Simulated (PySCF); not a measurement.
**BP86/6-31G(d) (spherical functions) run of BPH3Br (SMILES PBBr)**

Aim: the vertical singlet–triplet gap of BPH3Br at BP86/6-31G* (spherical functions), from 2 runs. 

The results are computed with PySCF 2.14.0.

## Step 1: The structure to begin with

BPH3Br has 6 atoms, charge 0, and is taken as a singlet. As SMILES, `PBBr`. The coordinates come from a GFN2-xTB relaxation. This is one conformer, not always the lowest.

Bond lengths: P1–B2 1.868 Å, B2–Br3 1.865 Å, P1–H4 1.379 Å, P1–H5 1.380 Å, B2–H6 1.173 Å. Angles: P1–B2–Br3 120.2°, P1–B2–H6 120.9°, Br3–B2–H6 118.3°, B2–P1–H4 101.0°, B2–P1–H5 101.3°, H4–P1–H5 96.7°.

## Step 2: The energy at BP86/6-31G(d) (spherical functions)

run.py

```python
from pyscf import gto, dft

molecule = gto.M(
    atom='''
P   -1.048140   0.256160  -0.357290
B    0.444350  -0.389840   0.561360
Br   1.506080   0.771510   1.562750
H   -1.001700  -0.508820  -1.503720
H   -0.543730   1.412840  -0.914950
H    0.643140  -1.541840   0.651840
''',
    max_memory=1860,
    spin=0,
    basis='6-31g*',
    verbose=3,
)

calc0 = dft.RKS(molecule)
calc0.xc = 'bp86'
calc0.conv_tol = 1e-10
calc0.grids.level = 4
calc0.kernel()
if not calc0.converged:
    calc0 = calc0.newton().run(calc0.mo_coeff, calc0.mo_occ)

e_final = calc0.e_tot
print('Final energy', e_final)
```

The run is started by

```sh
OMP_NUM_THREADS=1 python run.py
```

The program printed:

```text
converged SCF energy = -2942.15316912503
Final energy -2942.153169125031
```

Wall time 6.3 s (1 thread of Intel Xeon Platinum 8488C (Sapphire Rapids), shared host); peak memory 0.36 GiB.

## Step 3: The triplet, same level

start.xyz

```xyz
6
BBrH3P
P     -1.048140     0.256160    -0.357290
B      0.444350    -0.389840     0.561360
Br     1.506080     0.771510     1.562750
H     -1.001700    -0.508820    -1.503720
H     -0.543730     1.412840    -0.914950
H      0.643140    -1.541840     0.651840
```

calc.py

```python
from pyscf import gto, dft

mol = gto.M(
    atom='start.xyz',
    spin=2,
    verbose=4,
    charge=0,
    basis='6-31g*',
    max_memory=1860,
)

mf = dft.UKS(mol)
mf.xc = 'bp86'
mf.conv_tol = 1e-10
mf.grids.level = 4
mf.kernel()
if not mf.converged:
    mf = mf.newton().run(mf.mo_coeff, mf.mo_occ)

energy = mf.e_tot
print('E(%s) = %.9f' % ('BP86', energy))
```

The run is started by

```sh
OMP_NUM_THREADS=1 python calc.py
```

The program printed:

```text
PySCF version 2.14.0

[... 62 lines left out ...]
[... the frontier-level lines of each cycle are left out ...]
[... 11 lines left out ...]
[... 11 lines left out ...]
[... 11 lines left out ...]
[... 11 lines left out ...]
[... 5 lines left out ...]

cycle= 11 E= -2942.02226128169  delta_E= -6.22e-09  |g|= 2.3e-05  |ddm|= 0.00018


cycle= 12 E= -2942.02226128221  delta_E= -5.16e-10  |g|= 7.09e-06  |ddm|= 6.85e-05


cycle= 13 E= -2942.02226128224  delta_E= -3.64e-11  |g|= 3.55e-06  |ddm|= 2.67e-05


Extra cycle  E= -2942.02226128205  delta_E= 1.89e-10  |g|= 1.35e-05  |ddm|= 4.54e-05
converged SCF energy = -2942.02226128205  <S^2> = 2.0035521  2S+1 = 3.0023672
E(BP86) = -2942.022261282
```

Wall time 11 s (1 thread of Intel Xeon Platinum 8488C (Sapphire Rapids), shared host); peak memory 0.38 GiB.

## Step 4: Results

At BP86/6-31G* (spherical functions):

| quantity | value |
| --- | --- |
| singlet: total energy | -2942.15317 Eh |
| singlet: dipole moment | 1.12 D |
| singlet: HOMO energy | -6.39 eV |
| singlet: LUMO energy | -2.62 eV |
| singlet: HOMO–LUMO gap | 3.77 eV |
| triplet: total energy | -2942.02226 Eh |
| triplet: dipole moment | 2.08 D |
| triplet: HOMO energy (highest over α and β) | -2.78 eV |
| triplet: ⟨S²⟩ | 2.004 |
| vertical energy of the triplet above the singlet | 3.562 eV |

**Reading.** At this shape the triplet lies 3.56 eV (82 kcal/mol) above the singlet. Mulliken charges (triplet) run from -0.29 on B2 to +0.10 on P1; they depend strongly on the basis.
